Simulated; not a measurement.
# BaOs2: one candidate of a structure search, part 2 of 4

Aim: relax a trial structure of BaOs2 and see where it ends.

DFT PBE, scalar-relativistic, plane waves, PAW.

## Step 3: Rough relaxation on the coarse mesh

input.yaml

```yaml
crystal:
  lattice:
    - [3.64532478, 0.0, 0.0]
    - [-1.82266239, 3.15694387, 0.0]
    - [0.0, 0.0, 15.88571428]
  atoms:
    - { symbol: Ba, position: [0.33333333, 0.66666667, 0.75] }
    - { symbol: Ba, position: [0.66666667, 0.33333333, 0.25] }
    - { symbol: Os, position: [0.66666667, 0.33333333, 0.93689523] }
    - { symbol: Os, position: [0.33333333, 0.66666667, 0.06310477] }
    - { symbol: Os, position: [0.33333333, 0.66666667, 0.43689523] }
    - { symbol: Os, position: [0.66666667, 0.33333333, 0.56310477] }
basis:
  ecutwfc: 420
kpoints:
  mp_grid: { grid: [6, 6, 1] }
hamiltonian:
  xc: pbe
scf:
  occupations: { method: gaussian, width: 0.1 }
  lower_state_search: "off"
output:
  forces: true
  stress: true
  eigenvalues: true
relax:
  adjacent_minimum: "off"
  f_tol: 0.04
  max_steps: 70
  cell: { stress_tol: 0.4 }
```

On the command line:

```bash
dft run input.yaml --threads 1 --pin off --max-ram 2560MiB --backend cpu --events-out ev --progress --plain --runs-dir out
```

What it wrote:

```text
Warning: RAYON_NUM_THREADS=1 ignored (pool sized by the plan → 1); use --threads N
Engine: dft, x86_64-unknown-linux-gnu
Pseudopotentials: kind: paw
Pseudopotential: Ba, paw, valence charge 10, recommended cutoff 420 eV (normal), Ba.paw
Pseudopotential: Os, paw, valence charge 16, recommended cutoff 420 eV (normal), Os.paw
Functional definition: PBE
  parameter kappa = 0.804
  parameter beta = 0.06672455060314922
  exchange = pbe_x(kappa = kappa, mu = beta*pi^2/3)
  correlation = pbe_c(beta = beta)
Crystal: 6 atoms, lattice volume = 182.814 Å³
Basis set: ecut = 420 eV, 3521 PW (Γ), exchange–correlation on 50×50×216 points (8 copies of the dense FFT grid, shifted against one another)
Bands: 51, of which v1, the nominal top of the filled ones, is band 42 counted from 1 (41 counted from 0)
Symmetry: 24 space group operations
Space group: P63/mmc (ITA 194), of the structure as read, at distance tolerance 5.7e-5 Å
k-points: 7 of 36
Non-local potential: Ba, projectors of the file, l = 0: 3, l = 1: 2, l = 2: 2, l = 3: 2
Non-local potential: Os, projectors of the file, l = 0: 3, l = 1: 2, l = 2: 2, l = 3: 1
PAW form: soft (Blöchl's): semilocal exchange-correlation on the pseudo side does not see the compensation charge
PAW one-centre angular grid: Ba, 194 points (default); XC on 64 Gauss nodes
PAW one-centre angular grid: Os, 590 points (default); XC on 64 Gauss nodes
Initial density: superposition of atomic densities (neutral atoms: chi_scale 0, normalization atom), corrected by the library's trained network
Initial wavefunctions: pseudopotential atomic-orbital guess
Functional: x = pbe(κ = 0.804, μ = 0.2195149727645171), c = pbe(β = 0.06672455060314922)
SCF iter   1: F=—  HF=-57423.302700 eV  |F-HF|=—  |Δ(HF+E_count)|=         —  Δρ=1.29e-2  dr2=1.78e-1  ethr=1.77e-3  ⟨swp⟩=7.1  Hψ=1375  notcnv=0
preconditioner: auto → Kerker (q_TF=auto, 2.397 Å⁻¹)  [metal: Δε(μ)=0.021 eV  Ē_g=5.408 eV  σ=0.100 eV  W_gap=0.12  n_scr=54 (ndim 8)  ℏωp=19.0 eV  f_vac=0.000  D(μ)=15.90/eV (n_scr^D=176)]
SCF iter   2: F=—  HF=-57423.283116 eV  |F-HF|=—  |Δ(HF+E_count)|=   1.96e-2  Δρ=5.80e-3  dr2=3.63e-2  ethr=2.11e-4  ⟨swp⟩=2.0  Hψ=480  notcnv=0
SCF iter   3: F=—  HF=-57423.280538 eV  |F-HF|=—  |Δ(HF+E_count)|=   2.58e-3  Δρ=1.11e-3  dr2=5.30e-3  ethr=4.32e-5  ⟨swp⟩=2.1  Hψ=494  notcnv=0
SCF iter   4: F=—  HF=-57423.280366 eV  |F-HF|=—  |Δ(HF+E_count)|=   1.72e-4  Δρ=3.54e-4  dr2=4.71e-4  ethr=6.30e-6  ⟨swp⟩=1.9  Hψ=448  notcnv=0
SCF iter   5: F=—  HF=-57423.280321 eV  |F-HF|=—  |Δ(HF+E_count)|=   4.51e-5  Δρ=1.39e-4  dr2=8.78e-5  ethr=5.61e-7  ⟨swp⟩=2.0  Hψ=638  notcnv=0
SCF iter   6: F=—  HF=-57423.280534 eV  |F-HF|=—  |Δ(HF+E_count)|=   2.13e-4  Δρ=3.31e-5  dr2=2.35e-6  ethr=1.05e-7  ⟨swp⟩=2.1  Hψ=523  notcnv=0
SCF iter   7: F=—  HF=-57423.280535 eV  |F-HF|=—  |Δ(HF+E_count)|=   7.04e-7  Δρ=5.94e-6  dr2=1.07e-7  ethr=2.80e-9  ⟨swp⟩=2.0  Hψ=640  notcnv=0
SCF iter   8: F=-57423.280535 eV  HF=-57423.280535 eV  |F-HF|=8.66e-10  |Δ(HF+E_count)|=   2.23e-8  Δρ=1.77e-6  dr2=7.70e-9  ethr=1.19e-10  ⟨swp⟩=9.7  Hψ=1541  notcnv=0
SCF 1 converged in 8 iterations: F = -57423.280535 eV  dr2 = 7.70e-9
relax step   1: F+E_penalty+E_count = -57423.28053490 eV  Δ(F+E_penalty+E_count) = +0.000e0 eV  max|allowed force component| = 3.177e0 eV/Å  Δτ_max = 0.0000 Å  P = -19.899 GPa  Ω = 182.814 Å³  (8 SCF iters, dr2 threshold 1.00e-7 eV, accepted)
Crystal: 6 atoms, lattice volume = 160.205 Å³
Basis set: ecut = 420 eV, 3093 PW (Γ), exchange–correlation on 50×50×216 points (8 copies of the dense FFT grid, shifted against one another)
Initial density: handed on by an earlier stage of this run
Initial wavefunctions: those handed on with the density
SCF iter   1: F=—  HF=-57429.386290 eV  |F-HF|=—  |Δ(HF+E_count)|=         —  Δρ=4.89e-2  dr2=2.42e1  ethr=3.10e-3  ⟨swp⟩=7.4  Hψ=1468  notcnv=0
preconditioner: auto → Resta (q_TF=auto, 2.450 Å⁻¹)  ε∞=11.7  [insulator: Δε(μ)=0.124 eV  Ē_g=6.223 eV  σ=0.100 eV  W_gap=0.62  n_scr=52 (ndim 8)  ℏωp=20.3 eV  f_vac=0.000  D(μ)=4.15/eV (n_scr^D=28)  ε∞_Penn≈11.7]
SCF iter   2: F=—  HF=-57427.803301 eV  |F-HF|=—  |Δ(HF+E_count)|=    1.58e0  Δρ=1.01e-2  dr2=2.60e-1  ethr=3.10e-3  ⟨swp⟩=3.0  Hψ=545  notcnv=0  defer=8
SCF iter   3: F=—  HF=-57427.777278 eV  |F-HF|=—  |Δ(HF+E_count)|=   2.60e-2  Δρ=5.24e-3  dr2=3.37e-2  ethr=3.09e-4  ⟨swp⟩=1.6  Hψ=462  notcnv=0  defer=8
SCF iter   4: F=—  HF=-57427.771027 eV  |F-HF|=—  |Δ(HF+E_count)|=   6.25e-3  Δρ=7.56e-4  dr2=1.61e-3  ethr=4.01e-5  ⟨swp⟩=2.0  Hψ=622  notcnv=0  defer=8
SCF iter   5: F=—  HF=-57427.770905 eV  |F-HF|=—  |Δ(HF+E_count)|=   1.21e-4  Δρ=1.96e-4  dr2=7.78e-5  ethr=1.91e-6  ⟨swp⟩=2.6  Hψ=535  notcnv=0  defer=8
SCF iter   6: F=—  HF=-57427.771117 eV  |F-HF|=—  |Δ(HF+E_count)|=   2.11e-4  Δρ=4.43e-5  dr2=2.47e-6  ethr=9.26e-8  ⟨swp⟩=2.0  Hψ=632  notcnv=0  defer=8
SCF iter   7: F=-57427.771118 eV  HF=-57427.771118 eV  |F-HF|=3.08e-8  |Δ(HF+E_count)|=   1.21e-6  Δρ=8.41e-6  dr2=1.06e-7  ethr=7.14e-10  ⟨swp⟩=12.0  Hψ=1726  notcnv=0
SCF 2 converged in 7 iterations: F = -57427.771118 eV  dr2 = 1.06e-7
relax step   2: F+E_penalty+E_count = -57427.77111788 eV  Δ(F+E_penalty+E_count) = -4.491e0 eV  max|allowed force component| = 3.060e0 eV/Å  Δτ_max = 0.1541 Å  P = -12.555 GPa  Ω = 160.205 Å³  energy of the carried Pulay correction = +2.482e-3 eV  (7 SCF iters, dr2 threshold 6.00e-7 eV, accepted)
Crystal: 6 atoms, lattice volume = 148.301 Å³
Basis set: ecut = 420 eV, 2881 PW (Γ), exchange–correlation on 50×50×216 points (8 copies of the dense FFT grid, shifted against one another)
SCF iter   1: F=—  HF=-57430.289216 eV  |F-HF|=—  |Δ(HF+E_count)|=         —  Δρ=2.97e-2  dr2=6.22e0  ethr=3.10e-3  ⟨swp⟩=7.4  Hψ=1300  notcnv=0
preconditioner: auto → Kerker (q_TF=auto, 2.482 Å⁻¹)  [metal: Δε(μ)=0.083 eV  Ē_g=7.154 eV  σ=0.100 eV  W_gap=0.44  n_scr=52 (ndim 8)  ℏωp=21.1 eV  f_vac=0.000  D(μ)=4.72/eV (n_scr^D=40)]
SCF iter   2: F=—  HF=-57429.911468 eV  |F-HF|=—  |Δ(HF+E_count)|=   3.78e-1  Δρ=1.14e-2  dr2=7.58e-1  ethr=3.10e-3  ⟨swp⟩=2.4  Hψ=460  notcnv=0  defer=7
SCF iter   3: F=—  HF=-57429.867240 eV  |F-HF|=—  |Δ(HF+E_count)|=   4.42e-2  Δρ=3.86e-3  dr2=2.52e-2  ethr=9.02e-4  ⟨swp⟩=1.7  Hψ=405  notcnv=0  defer=8
SCF iter   4: F=—  HF=-57429.861200 eV  |F-HF|=—  |Δ(HF+E_count)|=   6.04e-3  Δρ=9.75e-4  dr2=3.62e-3  ethr=3.00e-5  ⟨swp⟩=2.0  Hψ=663  notcnv=0  defer=9
SCF iter   5: F=—  HF=-57429.861003 eV  |F-HF|=—  |Δ(HF+E_count)|=   1.97e-4  Δρ=2.74e-4  dr2=1.42e-4  ethr=4.31e-6  ⟨swp⟩=1.9  Hψ=407  notcnv=0  defer=9
SCF iter   6: F=—  HF=-57429.861196 eV  |F-HF|=—  |Δ(HF+E_count)|=   1.93e-4  Δρ=6.37e-5  dr2=5.79e-6  ethr=1.70e-7  ⟨swp⟩=2.0  Hψ=617  notcnv=0  defer=9
SCF iter   7: F=-57429.861198 eV  HF=-57429.861198 eV  |F-HF|=5.32e-8  |Δ(HF+E_count)|=   1.84e-6  Δρ=9.70e-6  dr2=1.52e-7  ethr=7.14e-10  ⟨swp⟩=10.7  Hψ=1797  notcnv=0
SCF 3 converged in 7 iterations: F = -57429.861198 eV  dr2 = 1.52e-7
relax step   3: F+E_penalty+E_count = -57429.86119824 eV  Δ(F+E_penalty+E_count) = -2.090e0 eV  max|allowed force component| = 1.943e-1 eV/Å  Δτ_max = 0.1950 Å  P = +9.992 GPa  Ω = 148.301 Å³  energy of the carried Pulay correction = +3.926e-3 eV  (7 SCF iters, dr2 threshold 6.00e-7 eV, accepted)
[... from here on, the SCF cycles and remarks between the steps are left out ...]
relax step   4: F+E_penalty+E_count = -57431.31033868 eV  Δ(F+E_penalty+E_count) = -1.449e0 eV  max|allowed force component| = 9.259e-1 eV/Å  Δτ_max = 0.0755 Å  P = +9.815 GPa  Ω = 153.504 Å³  energy of the carried Pulay correction = +3.283e-3 eV  (7 SCF iters, dr2 threshold 6.00e-7 eV, accepted)
relax step   5: F+E_penalty+E_count = -57432.45230163 eV  Δ(F+E_penalty+E_count) = -1.142e0 eV  max|allowed force component| = 1.321e0 eV/Å  Δτ_max = 0.0064 Å  P = +0.951 GPa  Ω = 160.276 Å³  energy of the carried Pulay correction = +2.474e-3 eV  (7 SCF iters, dr2 threshold 6.00e-7 eV, accepted)
relax step   6: F+E_penalty+E_count = -57433.33520194 eV  Δ(F+E_penalty+E_count) = -8.829e-1 eV  max|allowed force component| = 9.650e-1 eV/Å  Δτ_max = 0.1165 Å  P = +0.039 GPa  Ω = 165.701 Å³  energy of the carried Pulay correction = +1.849e-3 eV  (7 SCF iters, dr2 threshold 6.00e-7 eV, accepted)
relax step   7: F+E_penalty+E_count = -57433.66417406 eV  Δ(F+E_penalty+E_count) = -3.290e-1 eV  max|allowed force component| = 5.305e-1 eV/Å  Δτ_max = 0.1285 Å  P = -1.825 GPa  Ω = 168.979 Å³  energy of the carried Pulay correction = +1.481e-3 eV  (7 SCF iters, dr2 threshold 6.00e-7 eV, accepted)
relax step   8: F+E_penalty+E_count = -57433.77887380 eV  Δ(F+E_penalty+E_count) = -1.147e-1 eV  max|allowed force component| = 2.743e-1 eV/Å  Δτ_max = 0.0277 Å  P = -3.516 GPa  Ω = 176.247 Å³  energy of the carried Pulay correction = +6.887e-4 eV  (6 SCF iters, dr2 threshold 6.00e-7 eV, accepted)
relax step   9: F+E_penalty+E_count = -57433.86723099 eV  Δ(F+E_penalty+E_count) = -8.836e-2 eV  max|allowed force component| = 2.016e-1 eV/Å  Δτ_max = 0.0100 Å  P = +0.742 GPa  Ω = 168.015 Å³  energy of the carried Pulay correction = +1.589e-3 eV  (7 SCF iters, dr2 threshold 6.00e-7 eV, accepted)
relax step  10: F+E_penalty+E_count = -57433.86625132 eV  Δ(F+E_penalty+E_count) = +9.797e-4 eV  max|allowed force component| = 2.471e-1 eV/Å  Δτ_max = 0.0252 Å  P = +0.064 GPa  Ω = 168.517 Å³  energy of the carried Pulay correction = +1.533e-3 eV  (6 SCF iters, dr2 threshold 6.00e-7 eV, rejected (line search))
relax step  11: F+E_penalty+E_count = -57433.87247969 eV  Δ(F+E_penalty+E_count) = -5.249e-3 eV  max|allowed force component| = 2.771e-2 eV/Å  Δτ_max = 0.0074 Å  P = -0.000 GPa  Ω = 169.088 Å³  energy of the carried Pulay correction = +1.469e-3 eV  (7 SCF iters, accepted)
Basis set: ecut = 420 eV, 3303 PW (Γ), exchange–correlation on 60×60×160 points (8 copies of the dense FFT grid, shifted against one another)
Initial wavefunctions: pseudopotential atomic-orbital guess (no wavefunctions were taken with the density)
iter 1 solved again at ethr=3.74e-7 eV; its pass at ethr=3.10e-3 eV (dr2=3.15e-4 eV) is discarded
SCF iter   1: F=—  HF=-57433.883436 eV  |F-HF|=—  |Δ(HF+E_count)|=         —  Δρ=8.21e-4  dr2=7.69e-5  ethr=3.74e-7  ⟨swp⟩=3.7  Hψ=2402  notcnv=0
preconditioner: auto → LDOS  [metal: Δε(μ)=0.085 eV  Ē_g=6.963 eV  σ=0.100 eV  W_gap=0.44  n_scr=50 (ndim 8)  ℏωp=19.8 eV  f_vac=0.011  D(μ)=4.32/eV (n_scr^D=38)  β→1.0]
SCF iter   2: F=—  HF=-57433.886344 eV  |F-HF|=—  |Δ(HF+E_count)|=   2.91e-3  Δρ=1.28e-4  dr2=4.50e-5  ethr=9.16e-8  ⟨swp⟩=2.0  Hψ=652  notcnv=0
SCF iter   3: F=—  HF=-57433.886328 eV  |F-HF|=—  |Δ(HF+E_count)|=   1.59e-5  Δρ=5.39e-5  dr2=1.04e-5  ethr=5.36e-8  ⟨swp⟩=2.1  Hψ=641  notcnv=0
SCF iter   4: F=—  HF=-57433.886321 eV  |F-HF|=—  |Δ(HF+E_count)|=   7.34e-6  Δρ=1.50e-5  dr2=4.09e-7  ethr=1.24e-8  ⟨swp⟩=2.0  Hψ=468  notcnv=0
SCF iter   5: F=—  HF=-57433.886328 eV  |F-HF|=—  |Δ(HF+E_count)|=   7.10e-6  Δρ=2.72e-6  dr2=1.01e-8  ethr=4.87e-10  ⟨swp⟩=2.0  Hψ=627  notcnv=0
SCF iter   6: F=-57433.886328 eV  HF=-57433.886328 eV  |F-HF|=3.64e-11  |Δ(HF+E_count)|=   5.92e-9  Δρ=5.02e-7  dr2=3.85e-10  ethr=4.57e-12  ⟨swp⟩=6.6  Hψ=1479  notcnv=0
SCF 12 converged in 6 iterations: F = -57433.886328 eV  dr2 = 3.85e-10
relax step  12: F+E_penalty+E_count = -57433.88632791 eV  Δ(F+E_penalty+E_count) = -1.385e-2 eV  max|allowed force component| = 2.681e-2 eV/Å  Δτ_max = 0.0000 Å  P = +0.217 GPa  Ω = 169.088 Å³  stress off target by 3.10e-1 GPa  SCF on the basis re-selected at this cell (its energy is not comparable with the rows above)  (6 SCF iters)
basis re-selected at this cell: Δ(F+E_penalty+E_count) = -1.385e-2 eV, ΔP = +0.217 GPa vs the last step (what re-selecting the basis moved, of the pressure what is left beyond the Pulay correction that the steps carried, after the strain that the cell walked since its last selection, with what the two solves' SCF thresholds leave and, on support functions, any second-order correction that the steps lacked; it is no measure of the basis error at this ecutwfc). The dense FFT grid was sized anew with the basis: this SCF ran on 30×30×80 points, the steps before it on 25×25×108, so part of this shift can come from that change (see relax.cell in the input reference). This SCF's stress stands 3.10e-1 GPa from its target on what of the cell is left free (relax.cell.stress_tol is 4.00e-1 GPa) and its largest allowed force component is 2.68e-2 eV/Å (relax.f_tol is 4.00e-2 eV/Å): within both
SCF converged after 6 iterations
Free energy (F): -57433.886328 eV
Harris-Foulkes:  -57433.886328 eV  (|F-HF|=3.64e-11)
Internal energy: -57433.864778 eV  (E = F + TS)
E sigma→0 (E₀):  -57433.875553 eV
Entropy (-TS):   -0.021550 eV (-3.592 meV/atom)
Fermi energy:    12.247130 eV
--- Per-component energies (eV) ---
  E_band       = -1112.249215
  E_kinetic    = 2577.090547
  E_local      = -8890.506191  (includes V_loc(G=0)·N_el)
  E_nonlocal   = 113.498849
  E_hartree    = 3698.245805
  E_xc         = -1396.222954
  E_vxc        = -1398.226806  (∫ρ·V_xc dr)
  E_paw        = -46499.768526  (= ΣΔE_a)
  E_vpaw       = -910.596687  (= ΣTr[D̂ρ^β])
  E_aug_tail   = -0.000288  (compensation charges beyond the density's cutoff)
  E_ewald      = -7036.202020
  E_smearing   = -0.021550  (= −TS)
  E_closure    = 0.000000  (closes the sum)
  Σ components = -57433.886328   (vs F -57433.886328, Δ=0.00e0)
--- Forces (eV/Å), atoms counted from 1 ---
  atom   1  Ba     0.00000000     0.00000000    -0.00000000
  atom   2  Ba     0.00000000    -0.00000000     0.00000000
  atom   3  Os    -0.00000000    -0.00000000    -0.02681023
  atom   4  Os     0.00000000     0.00000000     0.02681023
  atom   5  Os     0.00000000     0.00000000    -0.02681023
  atom   6  Os     0.00000000    -0.00000000     0.02681023
  max |Σ_I F_I| component: 7.17e-17 eV/Å
--- Stress (GPa, compression-positive) ---
        0.310256       0.000000       0.000000
        0.000000       0.310256       0.000000
        0.000000       0.000000       0.030038
  P = ⅓ Tr σ = 0.2168 GPa (2.168 kbar)
--- Band table (eV; the first three rows and the last of 7) ---
  k-point 0: bands = ["-73.7478", "-73.7478", "-73.5122", "-73.5122", "-33.7415", "-33.7415", "-33.7415", "-33.7415", "-33.0017", "-33.0017", "-32.8070", "-32.8070", "-32.6256", "-32.6256", "-32.6256", "-32.6256", "-15.4703", "-15.4656", "-0.8841", "-0.7340", "-0.3955", "-0.3955", "-0.3878", "-0.3878", "5.6901", "6.2001", "8.6135", "8.6135", "8.7399", "8.7399", "9.3124", "9.5004", "9.5004", "9.5286", "9.5286", "10.4337", "10.5289", "10.7584", "11.2852", "11.2852", "11.3529", "11.3529", "11.5649", "12.3526", "13.0744", "13.0744", "13.2866", "13.2866", "13.4632", "15.2717", "15.4450"]
  k-point 1: bands = ["-73.7340", "-73.7340", "-73.5263", "-73.5263", "-33.7662", "-33.7662", "-33.7000", "-33.7000", "-32.9783", "-32.9782", "-32.8663", "-32.8662", "-32.6331", "-32.6331", "-32.5979", "-32.5979", "-15.4474", "-15.4433", "-0.8296", "-0.7011", "-0.6288", "-0.6200", "-0.4468", "-0.4381", "6.1368", "6.5504", "8.2782", "8.3157", "8.4074", "8.5125", "9.2484", "9.6488", "9.6533", "9.7044", "9.7500", "10.3237", "10.4793", "10.8382", "10.9189", "11.3268", "11.4124", "11.4128", "11.4253", "12.8528", "12.9203", "13.3828", "13.4718", "13.4725", "14.1237", "14.6228", "14.8796"]
  k-point 2: bands = ["-73.6985", "-73.6985", "-73.5625", "-73.5625", "-33.8124", "-33.8124", "-33.5985", "-33.5985", "-32.9967", "-32.9967", "-32.9186", "-32.9185", "-32.6676", "-32.6676", "-32.5459", "-32.5459", "-15.4010", "-15.3984", "-1.0544", "-1.0466", "-0.7163", "-0.6371", "-0.5464", "-0.5361", "7.2395", "7.3435", "7.8035", "7.8207", "8.3053", "8.3719", "8.8804", "9.2852", "9.4300", "9.5972", "9.6319", "9.8851", "10.6474", "10.6653", "10.9236", "11.0057", "11.6586", "12.2695", "12.2727", "12.9264", "13.0219", "13.7386", "13.8905", "14.4181", "14.5404", "14.6323", "15.2493"]
  k-point 6: bands = ["-73.6307", "-73.6307", "-73.6307", "-73.6307", "-33.8827", "-33.8827", "-33.2896", "-33.2896", "-33.2896", "-33.2896", "-32.8027", "-32.8027", "-32.8026", "-32.8026", "-32.4708", "-32.4707", "-15.3650", "-15.3650", "-1.0070", "-1.0070", "-0.9959", "-0.9836", "-0.6097", "-0.6097", "7.0852", "7.0908", "8.4071", "8.4071", "8.4480", "8.4866", "8.4866", "8.8214", "9.2883", "9.2883", "10.0944", "10.0944", "10.9031", "10.9031", "11.2636", "11.2636", "12.1832", "12.4888", "13.0088", "13.6429", "13.6429", "13.6501", "13.8742", "13.8742", "14.3636", "14.6631", "14.6631"]
--- Relaxed structure (11 steps of the walk, 10 accepted, 1 SCFs on fresh bases) ---
  F+E_penalty+E_count = -57433.88632791 eV   max|allowed force component| = 2.681e-2 eV/Å   (the final SCF, on the basis selected at the relaxed cell)
  cell:  # Å, volume = 169.0876 Å³
    - [4.061976338534906, 0.0, 0.0]
    - [-2.030988169267453, 3.5177746987425276, 0.0]
    - [0.0, 0.0, 11.833313923059057]
  atoms:
    - { symbol: Ba, position: [0.3333333333333333, 0.6666666666666666, 0.75] }
    - { symbol: Ba, position: [0.6666666666666665, 0.3333333333333333, 0.25000000000000006] }
    - { symbol: Os, position: [0.6666666666666665, 0.3333333333333333, 0.98055286535702] }
    - { symbol: Os, position: [0.3333333333333333, 0.6666666666666666, 0.019447134642980136] }
    - { symbol: Os, position: [0.3333333333333333, 0.6666666666666666, 0.48055286535702] }
    - { symbol: Os, position: [0.6666666666666665, 0.3333333333333333, 0.5194471346429803] }
```

Wall time 2 min (1 thread of Intel Xeon at 2.50GHz (Skylake/Cascade Lake), shared host); peak memory 0.48 GiB.

The steps of the relaxation:

| step | energy from step 1 (eV/cell) | largest force component (eV/Å) | pressure (GPa) | volume (Å³) |
| --- | --- | --- | --- | --- |
| 1 | 0.0000 | 3.1774 | -19.90 | 182.81 |
| 2 | -4.4906 | 3.0597 | -12.55 | 160.21 |
| 3 | -6.5807 | 0.1943 | 9.99 | 148.30 |
| 4 | -8.0298 | 0.9259 | 9.82 | 153.50 |
| 5 | -9.1718 | 1.3208 | 0.95 | 160.28 |
| 6 | -10.0547 | 0.9650 | 0.04 | 165.70 |
| 7 | -10.3836 | 0.5305 | -1.82 | 168.98 |
| 8 | -10.4983 | 0.2743 | -3.52 | 176.25 |
| 9 | -10.5867 | 0.2016 | 0.74 | 168.02 |
| 10 | -10.5857 | 0.2471 | 0.06 | 168.52 |
| 11 | -10.5919 | 0.0277 | 0.00 | 169.09 |
| 12 | -10.6058 | 0.0268 | 0.22 | 169.09 |

Step 1 is the start. Step 12 repeats the geometry before it on a plane-wave basis chosen anew for that cell, so its energy need not be comparable with the rows above. Step 10 was tried and not accepted.

|  | before | after | change |
| --- | --- | --- | --- |
| a (Å) | 3.645 | 4.062 | +11.4 % |
| b (Å) | 3.645 | 4.062 | +11.4 % |
| c (Å) | 15.886 | 11.833 | -25.5 % |
| volume (Å³/atom) | 30.47 | 28.18 | -7.5 % |
| shortest distance (Å) | 2.907 | 2.390 | -17.8 % |
| space group (0.01 Å) | P6_3/mmc | P6_3/mmc | same |

The run keeps the 24 symmetry operations of the start, so it could not have lowered the symmetry.

(Part 2 of 4 ends here.)
